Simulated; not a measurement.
# YCrO4 (scheelite): the structure under pressure

The task, for YCrO4 (scheelite): follow the structure under pressure.

Method: DFT r2SCAN, scalar-relativistic, plane waves, PAW.

## (1) The system as given

It takes space group I4_1/a (No. 88, tetragonal). Conventional cell: a = 5.000 Å, b = 5.000 Å, c = 11.260 Å, α = 90.00°, β = 90.00°, γ = 90.00°. Around Y (site symmetry -4) lie 8 O at 2.32 to 2.40 Å. Cr (site symmetry -4) has 4 O at 1.72 Å as nearest neighbours. Around O (site symmetry 1) lie 1 Cr at 1.72 Å and 2 Y at 2.32 to 2.40 Å.

Coordinates:

```cif
data_structure
_symmetry_space_group_name_H-M 'P 1'
_symmetry_Int_Tables_number 1
_cell_length_a 6.6481
_cell_length_b 6.6481
_cell_length_c 6.6481
_cell_angle_alpha 135.822
_cell_angle_beta 135.822
_cell_angle_gamma 64.256
_cell_volume 140.75
loop_
_atom_site_label
_atom_site_type_symbol
_atom_site_fract_x
_atom_site_fract_y
_atom_site_fract_z
_atom_site_occupancy
Y1 Y 0.87500 0.62500 0.25000 1
Y2 Y 0.12500 0.37500 0.75000 1
Cr1 Cr 0.37500 0.12500 0.25000 1
Cr2 Cr 0.62500 0.87500 0.75000 1
O1 O 0.14450 0.29740 0.35190 1
O2 O 0.85550 0.70260 0.64810 1
O3 O 0.79740 0.94550 0.15290 1
O4 O 0.20260 0.05450 0.84710 1
O5 O 0.44550 0.79260 0.14810 1
O6 O 0.55450 0.20740 0.85190 1
O7 O 0.29260 0.64450 0.34710 1
O8 O 0.70740 0.35550 0.65290 1
```

## (2) Cell and atoms relaxed at 0 GPa

The input, input.yaml:

```yaml
crystal:
  lattice:
    - [-2.5, 2.5, 5.63]
    - [2.5, -2.5, 5.63]
    - [2.5, 2.5, -5.63]
  atoms:
    - { symbol: "Y", position: [0.875, 0.625, 0.25] }
    - { symbol: "Y", position: [0.125, 0.375, 0.75] }
    - { symbol: Cr, position: [0.375, 0.125, 0.25], spin: 1.0 }
    - { symbol: Cr, position: [0.625, 0.875, 0.75], spin: 1.0 }
    - { symbol: O, position: [0.1445, 0.2974, 0.3519] }
    - { symbol: O, position: [0.8555, 0.7026, 0.6481] }
    - { symbol: O, position: [0.7974, 0.9455, 0.1529] }
    - { symbol: O, position: [0.2026, 0.0545, 0.8471] }
    - { symbol: O, position: [0.4455, 0.7926, 0.1481] }
    - { symbol: O, position: [0.5545, 0.2074, 0.8519] }
    - { symbol: O, position: [0.2926, 0.6445, 0.3471] }
    - { symbol: O, position: [0.7074, 0.3555, 0.6529] }
magnetization:
  spin_polarized: true
scf:
  occupations: { method: gaussian, width: 0.02 }
output:
  forces: true
  stress: true
  eigenvalues: true
  populations: true
  write_density: true
  write_potential: true
  elf: true
  volumetric_format: npy
hamiltonian:
  xc: r2scan
basis:
  ecutwfc: 520
kpoints:
  mp_grid: { grid: [5, 5, 5] }
relax:
  f_tol: 0.005
  max_steps: 60
  cell: { stress_tol: 0.03, p_target: 0 }
```

Command:

```console
$ dft run input.yaml --threads 4 --pin off --max-ram 10240MiB --backend cpu --events-out ev --progress --plain --runs-dir out
```

Standard output:

```text
Warning: RAYON_NUM_THREADS=4 ignored (pool sized by the plan → 4); use --threads N
Engine: dft, x86_64-unknown-linux-gnu
Pseudopotentials: kind: paw
Pseudopotential: Y, paw, valence charge 11, recommended cutoff 500 eV (meta_gga), Y.paw
Pseudopotential: Cr, paw, valence charge 14, recommended cutoff 500 eV (meta_gga), Cr.paw
Pseudopotential: O, paw, valence charge 6, recommended cutoff 500 eV (meta_gga), O.paw
Functional definition: r2SCAN
  parameter k0 = 0.174
  parameter k1 = 0.065
  parameter a1 = 4.9479
  exchange = r2scan_x(k0 = k0, k1 = k1, a1 = a1)
  correlation = r2scan_c
Crystal: 12 atoms, lattice volume = 140.750 Å³
Basis set: ecut = 520 eV, 3789 PW (Γ), exchange–correlation on 200×200×200 points (64 copies of the dense FFT grid, shifted against one another)
Bands: 62, of which v1, the nominal top of the filled ones, is band 49 counted from 1 (48 counted from 0)
Symmetry: 8 space group operations
Space group: I41/a (ITA 88), of the structure as read, at distance tolerance 5.2e-5 Å
Magnetic group: BNS 88.81 (UNI 741), of the structure as read, at distance tolerance 5.2e-5 Å
k-points: 21 of 125
Non-local potential: Y, projectors of the file, l = 0: 3, l = 1: 2, l = 2: 2, l = 3: 1
Non-local potential: Cr, projectors of the file, l = 0: 3, l = 1: 2, l = 2: 3, l = 3: 1
Non-local potential: O, projectors of the file, l = 0: 2, l = 1: 2, l = 2: 1
PAW form: soft (Blöchl's): semilocal exchange-correlation on the pseudo side does not see the compensation charge
PAW frozen core: Y, regenerated for the run's functional (the file was generated under x = pbe(κ = 0.804, μ = 0.2195149727645171), c = pbe(β = 0.06672455060314922))
PAW frozen core: Cr, regenerated for the run's functional (the file was generated under x = pbe(κ = 0.804, μ = 0.2195149727645171), c = pbe(β = 0.06672455060314922))
PAW frozen core: O, regenerated for the run's functional (the file was generated under x = pbe(κ = 0.804, μ = 0.2195149727645171), c = pbe(β = 0.06672455060314922))
PAW one-centre angular grid: Y, 590 points (default); XC on 160 Gauss nodes
PAW one-centre angular grid: Cr, 590 points (default); XC on 160 Gauss nodes
PAW one-centre angular grid: O, 302 points (default); XC on 160 Gauss nodes
Initial density: superposition of atomic densities (chi_scale 0.1, normalization cell, long waves kept (reshape's long-wave potential 0.00 eV rms))
Starting moments: Σ|m| = 2 μB on 2 of 12 sites
Initial wavefunctions: pseudopotential atomic-orbital guess
Functional: x = r2scan, c = r2scan; τ floored in thin density (d = 2e-4 eV/Å³)
SCF iter   1: F=—  HF=-19049.944070 eV  |F-HF|=—  |Δ(HF+E_count)|=         —  Δρ=5.57e-2 (↑4.76e-2 ↓5.57e-2)  dr2=1.70e1  dr2_τ=3.62e-1  dr2_m=2.15e-1  M=2.000 μB ∫|m|=2.229 μB  β_m=1.00  ethr=3.10e-3  ⟨swp⟩=6.0  Hψ=8568  notcnv=0  defer=17
Mixer restart at iter 1: flushing history
preconditioner: auto → Kerker (q_TF=auto, 2.569 Å⁻¹)  [metal: Δε(μ)=0.002 eV  Ē_g=13.902 eV  σ=0.020 eV  W_gap=0.04  n_scr=36 (ndim 8)  ℏωp=27.6 eV  f_vac=0.000  D(μ)=8.83/eV (n_scr^D=102)]
spin=Collinear: Kerker preconditioning applied to the charge; magnetization (m = ρ↑ − ρ↓) channel mixes plain (no charge-response kernel on spin).
SCF iter   2: F=—  HF=-19047.530577 eV  |F-HF|=—  |Δ(HF+E_count)|=    2.41e0  Δρ=2.84e-2 (↑2.80e-2 ↓2.84e-2)  dr2=5.21e0  dr2_τ=3.67e-2  dr2_m=3.56e-2  M=2.000 μB ∫|m|=2.330 μB  β_m=1.00  ethr=3.10e-3  ⟨swp⟩=2.6  Hψ=5384  notcnv=0  defer=243  κ⁻¹=1.0e0(r=1)
preconditioner: auto → Resta (q_TF=auto, 2.569 Å⁻¹)  ε∞=5.2  [insulator: Δε(μ)=0.039 eV  Ē_g=13.507 eV  σ=0.020 eV  W_gap=0.83  n_scr=36 (ndim 8)  ℏωp=27.6 eV  f_vac=0.000  D(μ)=2.06/eV (n_scr^D=10)  ε∞_Penn≈5.2]
spin=Collinear: Resta preconditioning applied to the charge; magnetization (m = ρ↑ − ρ↓) channel mixes plain (no charge-response kernel on spin).
SCF iter   3: F=—  HF=-19046.369891 eV  |F-HF|=—  |Δ(HF+E_count)|=    1.16e0  Δρ=1.59e-2 (↑1.55e-2 ↓1.59e-2)  dr2=8.84e-1  dr2_τ=2.26e-2  dr2_m=2.00e-3  M=2.000 μB ∫|m|=2.429 μB  β_m=1.00  ethr=3.10e-3  ⟨swp⟩=2.1  Hψ=4322  notcnv=0  defer=243  κ⁻¹=4.8e-2(r=2)
SCF iter   4: F=—  HF=-19046.481462 eV  |F-HF|=—  |Δ(HF+E_count)|=   1.12e-1  Δρ=9.09e-3 (↑9.09e-3 ↓8.77e-3)  dr2=3.09e-1  dr2_τ=7.01e-3  dr2_m=3.49e-4  M=2.000 μB ∫|m|=2.456 μB  β_m=1.00  ethr=9.02e-4  ⟨swp⟩=2.2  Hψ=4242  notcnv=0  defer=227  κ⁻¹=1.4e-2(r=3)
SCF iter   5: F=—  HF=-19046.606247 eV  |F-HF|=—  |Δ(HF+E_count)|=   1.25e-1  Δρ=2.55e-3 (↑2.51e-3 ↓2.55e-3)  dr2=4.20e-2  dr2_τ=4.68e-4  dr2_m=8.46e-5  M=2.000 μB ∫|m|=2.500 μB  β_m=1.00  ethr=3.16e-4  ⟨swp⟩=2.0  Hψ=4957  notcnv=0  defer=227  κ⁻¹=5.7e-4(r=4)
SCF iter   6: F=—  HF=-19046.621137 eV  |F-HF|=—  |Δ(HF+E_count)|=         —  Δρ=1.31e-3 (↑1.30e-3 ↓1.31e-3)  dr2=1.14e-2  dr2_τ=1.63e-4  dr2_m=1.60e-4  M=2.000 μB ∫|m|=2.513 μB  β_m=1.00  ethr=4.29e-5  ⟨swp⟩=2.4  Hψ=3692  notcnv=0  defer=227
Mixer restart at iter 6: flushing history
SCF iter   7: F=—  HF=-19046.620332 eV  |F-HF|=—  |Δ(HF+E_count)|=   8.05e-4  Δρ=9.87e-4 (↑9.87e-4 ↓9.77e-4)  dr2=7.15e-3  dr2_τ=7.12e-5  dr2_m=5.57e-6  M=2.000 μB ∫|m|=2.516 μB  β_m=1.00  ethr=1.16e-5  ⟨swp⟩=2.0  Hψ=2931  notcnv=0  defer=227  κ⁻¹=1.0e0(r=1)
SCF iter   8: F=—  HF=-19046.619369 eV  |F-HF|=—  |Δ(HF+E_count)|=   9.63e-4  Δρ=3.33e-4 (↑3.33e-4 ↓2.84e-4)  dr2=5.05e-4  dr2_τ=7.59e-6  dr2_m=1.86e-5  M=2.000 μB ∫|m|=2.517 μB  β_m=1.00  ethr=7.30e-6  ⟨swp⟩=2.0  Hψ=3967  notcnv=0  defer=227  κ⁻¹=2.2e-2(r=2)
SCF iter   9: F=—  HF=-19046.619593 eV  |F-HF|=—  |Δ(HF+E_count)|=   2.24e-4  Δρ=2.37e-4 (↑2.37e-4 ↓2.32e-4)  dr2=3.66e-4  dr2_τ=3.27e-6  dr2_m=1.22e-6  M=2.000 μB ∫|m|=2.517 μB  β_m=1.00  ethr=5.15e-7  ⟨swp⟩=1.0  Hψ=2614  notcnv=0  defer=227  κ⁻¹=3.1e-3(r=3)
SCF iter  10: F=—  HF=-19046.619826 eV  |F-HF|=—  |Δ(HF+E_count)|=   2.33e-4  Δρ=8.35e-5 (↑8.35e-5 ↓8.04e-5)  dr2=5.79e-5  dr2_τ=4.21e-7  dr2_m=9.31e-7  M=2.000 μB ∫|m|=2.517 μB  β_m=1.00  ethr=3.74e-7  ⟨swp⟩=2.5  Hψ=4293  notcnv=0  defer=227  κ⁻¹=7.9e-4(r=4)
SCF iter  11: F=—  HF=-19046.619779 eV  |F-HF|=—  |Δ(HF+E_count)|=   4.70e-5  Δρ=6.73e-5 (↑6.39e-5 ↓6.73e-5)  dr2=1.38e-5  dr2_τ=4.05e-7  dr2_m=1.99e-7  M=2.000 μB ∫|m|=2.517 μB  β_m=1.00  ethr=5.91e-8  ⟨swp⟩=2.0  Hψ=3648  notcnv=0  defer=227  κ⁻¹=6.0e-4(r=5)
SCF iter  12: F=—  HF=-19046.619815 eV  |F-HF|=—  |Δ(HF+E_count)|=   3.52e-5  Δρ=4.37e-5 (↑4.37e-5 ↓4.29e-5)  dr2=6.07e-6  dr2_τ=1.77e-7  dr2_m=3.28e-9  M=2.000 μB ∫|m|=2.517 μB  β_m=1.00  ethr=1.41e-8  ⟨swp⟩=2.5  Hψ=4024  notcnv=0  defer=227  κ⁻¹=6.5e-5(r=6)
SCF iter  13: F=—  HF=-19046.619829 eV  |F-HF|=—  |Δ(HF+E_count)|=   1.43e-5  Δρ=8.27e-6 (↑8.23e-6 ↓8.27e-6)  dr2=2.40e-7  dr2_τ=6.48e-9  dr2_m=4.58e-9  M=2.000 μB ∫|m|=2.517 μB  β_m=1.00  ethr=6.19e-9  ⟨swp⟩=2.0  Hψ=4617  notcnv=0  defer=227  κ⁻¹=6.8e-6(r=7)
SCF iter  14: F=—  HF=-19046.619829 eV  |F-HF|=—  |Δ(HF+E_count)|=   8.87e-8  Δρ=5.45e-6 (↑5.45e-6 ↓5.42e-6)  dr2=1.10e-7  dr2_τ=2.52e-9  dr2_m=1.13e-9  M=2.000 μB ∫|m|=2.517 μB  β_m=1.00  ethr=2.45e-10  ⟨swp⟩=1.5  Hψ=2646  notcnv=0  defer=227  κ⁻¹=2.2e-6(r=8)
SCF iter  15: F=-19046.619829 eV  HF=-19046.619829 eV  |F-HF|=3.04e-9  |Δ(HF+E_count)|=   5.87e-8  Δρ=1.70e-6 (↑1.70e-6 ↓1.64e-6)  dr2=7.93e-9  dr2_τ=2.07e-10  dr2_m=1.15e-9  M=2.000 μB ∫|m|=2.517 μB  ethr=1.02e-10  ⟨swp⟩=14.1  Hψ=15412  notcnv=0
SCF 1 converged in 15 iterations: F = -19046.619829 eV  dr2 = 7.93e-9
relax step   1: F+E_penalty+E_count = -19046.61982904 eV  Δ(F+E_penalty+E_count) = +0.000e0 eV  max|allowed force component| = 4.013e-1 eV/Å  Δτ_max = 0.0000 Å  P = -2.242 GPa  Ω = 140.750 Å³  (15 SCF iters, dr2 threshold 1.00e-7 eV, accepted)
[... 21 lines left out ...]
relax step   2: F+E_penalty+E_count = -19046.67856070 eV  Δ(F+E_penalty+E_count) = -5.873e-2 eV  max|allowed force component| = 2.592e-1 eV/Å  Δτ_max = 0.0580 Å  P = -1.491 GPa  Ω = 141.164 Å³  energy of the carried Pulay correction = -3.561e-4 eV  (12 SCF iters, dr2 threshold 1.20e-6 eV, accepted)
[... 34 lines left out ...]
relax step   4: F+E_penalty+E_count = -19046.69307765 eV  Δ(F+E_penalty+E_count) = -9.927e-4 eV  max|allowed force component| = 3.456e-3 eV/Å  Δτ_max = 0.0028 Å  P = +0.075 GPa  Ω = 140.604 Å³  energy of the carried Pulay correction = +1.262e-4 eV  (11 SCF iters, dr2 threshold 1.37e-7 eV, accepted)
[... 31 lines left out ...]
relax step   6: F+E_penalty+E_count = -19046.69300673 eV  Δ(F+E_penalty+E_count) = +3.705e-5 eV  max|allowed force component| = 2.659e-3 eV/Å  Δτ_max = 0.0000 Å  P = +0.003 GPa  Ω = 140.677 Å³  stress off target by 9.09e-3 GPa  SCF on the basis re-selected at this cell (its energy is not comparable with the rows above)  (11 SCF iters)
[... 1 line left out ...]
an SCF from antiferromagnetic starting moments (0.00, 0.00, -2.00, 2.00, 0.00, 0.00, 0.00, 0.00, 0.00, 0.00, 0.00, 0.00 Bohr magnetons, atom by atom) was not made, so that it is not known whether that order lies lower: the deck asks for what bars it, or types moments that do (magnetization.spin_polarized, in the input reference, names some of the keys), or the run goes by scf.lower_state_search: light, the default, which as a rule tries one only behind a close that has lost an order of both signs, or on which an open d or half-filled 4f shell of a PAW file has lost a moment that was set nearer to Hund's than to what is left; or, under a Hubbard U, one that names an f shell that the input leaves bare beside given moments, or a larger moment for a shell of low spin that is given one. standard, with a start from the atoms, tries one behind each close (in a relaxation, ahead of its steps or at their end). To set out from that order, type those moments (crystal.atoms[].spin; where shells were raised to Hund's moment, beside crystal.symmetry.detect: false) under scf.lower_state_search: light. The bands of the close that named these starting moments, or of the one ahead of a search that led to it (under cold or Methfessel-Paxton smearing those of the Gaussian ahead of it) read a cost of +5.11 meV for the turn to them, carried on from a small turn (+5.11 by the pairs of d shells alone)
SCF converged after 11 iterations
Stability not checked: this state was not tested for a lower state beside it, because the mixer in use, unlike msr1, does not test its closes by its own steps (another_mixer; see scf.mixing.algorithm and scf.lower_state_search)
Magnetization: 2.0000 μB (50.0000 up, 48.0000 down)
Absolute magnetization: 2.4828 μB (∫|ρ↑−ρ↓|, with the PAW one-centre terms)
Spin contamination: 0.0342 ħ² per cell (⟨S²⟩ above its minimum at these occupations)
Per-site moments (μB) at R_I (Å): [(0.012434564389602058, 0.9618961388533445), (0.012434564389602104, 0.9618961388533442), (0.7817424172510924, 0.7041069217720968), (0.7817424172510918, 0.7041069217720963), (-0.0041414359022867555, 0.704106921772097), (-0.0041414359022869714, 0.7041069217720967), (-0.004141435902286971, 0.7041069217720977), (-0.004141435902286883, 0.7041069217720971), (-0.004141435902286928, 0.7041069217720971), (-0.00414143590228689, 0.7041069217720963), (-0.004141435902286985, 0.7041069217720973), (-0.004141435902286971, 0.7041069217720968)]
Free energy (F): -19046.693007 eV
Harris-Foulkes:  -19046.693007 eV  (|F-HF|=7.28e-12)
Internal energy: -19046.692896 eV  (E = F + TS)
E sigma→0 (E₀):  -19046.692951 eV
Entropy (-TS):   -0.000111 eV (-0.009 meV/atom)
Fermi energy:    9.843715 eV
--- Per-component energies (eV) ---
  E_band       = -861.855933
  E_kinetic    = 2699.797397
  E_local      = -7426.144952  (includes V_loc(G=0)·N_el)
  E_nonlocal   = 630.512587
  E_hartree    = 2849.542457
  E_xc         = -1200.317581
  E_vxc        = -1692.936507  (∫ρ·V_xc dr)
  E_paw        = -9361.374317  (= ΣΔE_a)
  E_vpaw       = -876.619215  (= ΣTr[D̂ρ^β])
  E_aug_tail   = 0.006495  (compensation charges beyond the density's cutoff)
  E_vtau       = 104.443354  (kinetic-family band-sum trace: ∫τ·v_τ [+ j·A + Jᵃ·Aᵃ] dr)
  E_ewald      = -7237.606893
  E_core_change = -1.108089  (= ΣΔE_core)
  E_smearing   = -0.000111  (= −TS)
  E_closure    = 0.000000  (closes the sum)
  Σ components = -19046.693007   (vs F -19046.693007, Δ=0.00e0)
--- Forces (eV/Å), atoms counted from 1 ---
  atom   1  Y      0.00000000    -0.00000000     0.00000000
  atom   2  Y      0.00000000     0.00000000     0.00000000
  atom   3  Cr     0.00000000     0.00000000     0.00000000
  atom   4  Cr     0.00000000     0.00000000     0.00000000
  atom   5  O     -0.00075140    -0.00126981     0.00265880
  atom   6  O      0.00075140     0.00126981    -0.00265880
  atom   7  O      0.00126981    -0.00075140     0.00265880
  atom   8  O     -0.00126981     0.00075140    -0.00265880
  atom   9  O      0.00075140     0.00126981     0.00265880
  atom  10  O     -0.00075140    -0.00126981    -0.00265880
  atom  11  O     -0.00126981     0.00075140     0.00265880
  atom  12  O      0.00126981    -0.00075140    -0.00265880
  max |Σ_I F_I| component: 7.81e-18 eV/Å
--- Stress (GPa, compression-positive) ---
        0.000597      -0.000130       0.000000
        0.000130       0.000597      -0.000000
        0.000000       0.000000       0.009086
  P = ⅓ Tr σ = 0.0034 GPa (0.034 kbar)
--- Band table (eV; the first three rows and the last of 42) ---
[... 4 lines left out ...]
--- Relaxed structure (5 steps of the walk, 5 accepted, 1 SCFs on fresh bases) ---
  F+E_penalty+E_count = -19046.69300673 eV   max|allowed force component| = 2.659e-3 eV/Å   (the final SCF, on the basis selected at the relaxed cell)
  cell:  # Å, volume = 140.6768 Å³
    - [-2.500850616653751, 2.500850616653751, 5.623245819206445]
    - [2.500850616653751, -2.500850616653751, 5.623245819206445]
    - [2.500850616653751, 2.500850616653751, -5.623245819206445]
  atoms:
    - { symbol: Y, position: [0.8750000000000001, 0.6250000000000001, 0.25] }
    - { symbol: Y, position: [0.12499999999999997, 0.375, 0.75] }
    - { symbol: Cr, position: [0.375, 0.125, 0.25] }
    - { symbol: Cr, position: [0.6250000000000001, 0.8750000000000001, 0.75] }
    - { symbol: O, position: [0.1553095130051497, 0.3044174171605297, 0.36447573460035215] }
    - { symbol: O, position: [0.8446904869948504, 0.6955825828394703, 0.6355242653996479] }
    - { symbol: O, position: [0.8044174171605296, 0.9399416825601774, 0.14910790415538] }
    - { symbol: O, position: [0.19558258283947033, 0.060058317439822484, 0.85089209584462] }
    - { symbol: O, position: [0.4399416825601775, 0.7908337784047975, 0.13552426539964785] }
    - { symbol: O, position: [0.5600583174398224, 0.20916622159520243, 0.8644757346003522] }
    - { symbol: O, position: [0.29083377840479757, 0.6553095130051496, 0.35089209584461994] }
    - { symbol: O, position: [0.7091662215952024, 0.34469048699485033, 0.6491079041553799] }
--- Löwdin populations: 12 sites ---
  site symbol       q [e]    m [muB]
     0      Y      9.7309     0.0392
     1      Y      9.7309     0.0392
     2     Cr     12.5862     0.9265
     3     Cr     12.5862     0.9265
     4      O      6.6186     0.0001
     5      O      6.6186     0.0001
     6      O      6.6186     0.0001
     7      O      6.6186     0.0001
     8      O      6.6186     0.0001
     9      O      6.6186     0.0001
    10      O      6.6186     0.0001
    11      O      6.6186     0.0001
  spilling = 0.004256 (of n_electrons = 98.000000)
```

It took 2.8 min on 4 threads of Intel Xeon at 2.70GHz, shared host; peak memory 1.4 GiB.

Step by step:

```csv
step,energy from step 1 (eV/cell),largest force component (eV/Å),pressure (GPa),volume (Å³)
1,0.0000,0.4013,-2.24,140.75
2,-0.0587,0.2592,-1.49,141.16
3,-0.0723,0.0468,-0.05,140.82
4,-0.0732,0.0035,0.08,140.60
5,-0.0732,0.0027,0.00,140.68
6,-0.0732,0.0027,0.00,140.68
```

Step 1 is the start. Step 6 repeats the geometry before it on a plane-wave basis chosen anew for that cell, so its energy need not be comparable with the rows above.

Lengths and angles in the start's conventional setting:

«Before» is this run's own start.

|  | before | after | change |
| --- | --- | --- | --- |
| a (Å) | 5.000 | 5.002 | 0.0 % |
| b (Å) | 5.000 | 5.002 | 0.0 % |
| c (Å) | 11.260 | 11.246 | -0.1 % |
| volume (Å³/atom) | 11.73 | 11.72 | -0.1 % |
| shortest distance (Å) | 1.723 | 1.707 | -1.0 % |
| space group (0.01 Å) | I4_1/a | I4_1/a | same |

The run keeps the 8 symmetry operations of the start, so it could not have lowered the symmetry.

Site by site:

```
atom  moment in the atom's sphere (μB)  Löwdin electrons
  Y1                              0.01              9.73
  Y2                              0.01              9.73
 Cr3                              0.78             12.59
 Cr4                              0.78             12.59
  O5                              0.00              6.62
  O6                              0.00              6.62
  O7                              0.00              6.62
  O8                              0.00              6.62
  O9                              0.00              6.62
 O10                              0.00              6.62
 O11                              0.00              6.62
 O12                              0.00              6.62
```

The Löwdin counts miss 0.42 of the 98 electrons, which the atomic orbitals do not span, so they are no charges.

Axes a, b and c in the maps are those of this run's conventional cell (a, b, c = 5.002, 5.002, 11.246 Å).

Density in a lattice plane of the grid's cell (edges 5.00 and 11.25 Å, at 0.250 of the third edge), which holds Y and Cr.

Values in e/Å³, 12 rows by 6 columns:
```
0.02 0.04 0.66 3.33 0.66 0.04
0.07 0.11 0.66 3.26 0.66 0.11
0.12 0.11 0.11 0.12 0.11 0.11
3.26 0.66 0.11 0.07 0.11 0.66
3.33 0.66 0.04 0.02 0.04 0.66
0.11 0.38 0.32 0.09 0.32 0.38
0.07 0.48 0.84 7.69 0.84 0.48
0.02 0.06 0.39 7.78 0.39 0.06
0.10 0.09 0.09 0.10 0.09 0.09
7.78 0.39 0.06 0.02 0.06 0.39
7.69 0.84 0.48 0.07 0.48 0.84
0.09 0.32 0.38 0.11 0.38 0.32
```
Columns run along the first of these edges and rows up along the second, over one cell in 6 and 12 even steps from the bottom left corner. Atoms in the plane (fractional): Y at (0.00, 0.63), Y at (0.50, 0.88), Cr at (0.00, 0.12), Cr at (0.50, 0.38).

ELF in the same plane.

Ten even steps from '0' (0.01) to '9' (0.89):
```
0010585010
0004979400
0104979401
0110585011
0000000000
8501101105
7940101049
7940000049
8501000105
0276202672
0588242885
0363696363
0010696010
0001141100
0000000000
4110000011
9601000106
9636303636
4288505882
0267202762
```
Columns run along the first of these edges and rows up along the second, over one cell in 10 and 20 even steps from the bottom left corner. Atoms in the plane (fractional): Y at (0.00, 0.63), Y at (0.50, 0.88), Cr at (0.00, 0.12), Cr at (0.50, 0.38).

Both are smooth fields of the valence electrons: close to the nuclei they are not physical.

Spin density (up less down) in a lattice plane of the grid's cell (edges 5.00 and 11.25 Å, at 0.250 of the third edge), which holds Y and Cr.

Values in e/Å³, 12 rows by 6 columns:
```
0.00 0.00 0.00 0.00 0.00 0.00
0.00 0.00 0.00 0.00 0.00 0.00
0.00 0.00 0.00 0.00 0.00 0.00
0.00 0.00 0.00 0.00 0.00 0.00
0.00 0.00 0.00 0.00 0.00 0.00
0.00 0.00 0.00 0.01 0.00 0.00
0.00 0.00 0.01 1.17 0.01 0.00
0.00 0.00 0.01 1.19 0.01 0.00
0.02 0.00 0.00 0.02 0.00 0.00
1.19 0.01 0.00 0.00 0.00 0.01
1.17 0.01 0.00 0.00 0.00 0.01
0.01 0.00 0.00 0.00 0.00 0.00
```
Columns run along the first of these edges and rows up along the second, over one cell in 6 and 12 even steps from the bottom left corner. Atoms in the plane (fractional): Y at (0.00, 0.63), Y at (0.50, 0.88), Cr at (0.00, 0.12), Cr at (0.50, 0.38).

Outside the cores ELF peaks at 0.86 in the shell around O, 0.6 Å from O; 0.85 beside O, off the lines to its neighbours, 0.6 Å from O.

(Part 1 of 3 ends here.)
